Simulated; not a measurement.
# CH6BF2N: the cost of one run

Method: PBE0-D4/def2-SVP; program: unnamed code, Gaussian basis.

22 further runs of the same task are left out: 22 set aside as unsound or not needed.

**1. The system as given**

The first end: 11 atoms, charge 0, spin multiplicity 1.

Atoms are counted from 1 here; the program's logs count them from 0.

Bond lengths: B1–N2 1.392 Å, B1–F3 1.330 Å, B1–F4 1.330 Å, N2–H7 1.003 Å, N2–H8 1.003 Å, H5–C6 1.090 Å, C6–H9 1.090 Å, C6–H10 1.090 Å, C6–H11 1.090 Å. Angles: N2–B1–F3 121.2°, N2–B1–F4 121.2°, F3–B1–F4 117.6°, B1–N2–H7 122.4°, B1–N2–H8 122.4°, H7–N2–H8 115.2°, H5–C6–H9 109.7°, H5–C6–H10 109.4°, H5–C6–H11 109.4°, H9–C6–H10 109.4°, H9–C6–H11 109.4°, H10–C6–H11 109.6°.

Geometry (Å):

```mol
CH6BF2N
  3D, bonds by distance, orders not assigned

 11  9  0  0  0  0  0  0  0  0999 V2000
    0.0534    0.8061   -1.3605 B   0  0
    1.4367    0.6594   -1.2998 N   0  0
   -0.7085   -0.0946   -1.9735 F   0  0
   -0.5526    1.8549   -0.8124 F   0  0
    0.1705   -0.7322    1.2060 H   0  0
   -0.8342   -0.8864    1.6002 C   0  0
    2.0289    1.3303   -0.8458 H   0  0
    1.9127   -0.1224   -1.7110 H   0  0
   -1.5655   -0.4333    0.9315 H   0  0
   -1.0308   -1.9552    1.6803 H   0  0
   -0.9106   -0.4263    2.5849 H   0  0
  1  2  8  0
  1  3  8  0
  1  4  8  0
  2  7  8  0
  2  8  8  0
  5  6  8  0
  6  9  8  0
  6 10  8  0
  6 11  8  0
M  END
```

The second end:

```
B    -0.4399    0.1838   -0.4705
N     1.2496    0.1785   -0.5098
F    -0.7465   -0.6327   -1.5485
F    -0.7207    1.5161   -0.7330
H     1.6167   -0.7585   -0.3817
C    -0.9249   -0.3497    0.9506
H     1.6351    0.7877    0.2039
H     1.5399    0.5204   -1.4217
H    -2.0181   -0.3472    0.9792
H    -0.6058   -1.3776    1.1512
H    -0.5856    0.2792    1.7801
```

**2. The band at PBE0-D4/def2-SVP**

neb/in.yaml reads:

```yaml
crystal:
  periodic: [false, false, false]
  atoms:
    - {symbol: B, position_ang: [0.053386, 0.806127, -1.360503]}
    - {symbol: N, position_ang: [1.436703, 0.659354, -1.299808]}
    - {symbol: F, position_ang: [-0.708540, -0.094612, -1.973511]}
    - {symbol: F, position_ang: [-0.552647, 1.854888, -0.812366]}
    - {symbol: H, position_ang: [0.170486, -0.732223, 1.206002]}
    - {symbol: C, position_ang: [-0.834241, -0.886449, 1.600196]}
    - {symbol: H, position_ang: [2.028882, 1.330266, -0.845805]}
    - {symbol: H, position_ang: [1.912712, -0.122448, -1.711047]}
    - {symbol: H, position_ang: [-1.565501, -0.433306, 0.931541]}
    - {symbol: H, position_ang: [-1.030785, -1.955156, 1.680294]}
    - {symbol: H, position_ang: [-0.910556, -0.426341, 2.584906]}
basis:
  gaussian: {orbitals: def2-SVP}
hamiltonian: {xc: pbe0, dispersion: d4}
neb:
  images: 5
  climbing: true
  max_iterations: 40
  initial_path: idpp
  final_atoms:
    - {symbol: B, position_ang: [-0.439856, 0.183799, -0.470454]}
    - {symbol: N, position_ang: [1.249600, 0.178498, -0.509813]}
    - {symbol: F, position_ang: [-0.746504, -0.632744, -1.548466]}
    - {symbol: F, position_ang: [-0.720687, 1.516132, -0.732956]}
    - {symbol: H, position_ang: [1.616744, -0.758453, -0.381696]}
    - {symbol: C, position_ang: [-0.924895, -0.349687, 0.950634]}
    - {symbol: H, position_ang: [1.635076, 0.787678, 0.203905]}
    - {symbol: H, position_ang: [1.539934, 0.520423, -1.421676]}
    - {symbol: H, position_ang: [-2.018124, -0.347163, 0.979182]}
    - {symbol: H, position_ang: [-0.605821, -1.377624, 1.151158]}
    - {symbol: H, position_ang: [-0.585570, 0.279243, 1.780081]}
```

Run with:

```console
> dft run in.yaml --threads 4 --pin off --events-out ev --progress --plain --max-ram 9574MiB
```

**Question.** How long does this run take on 4 threads of Arm Neoverse V2, shared host?

About 1.9 min.
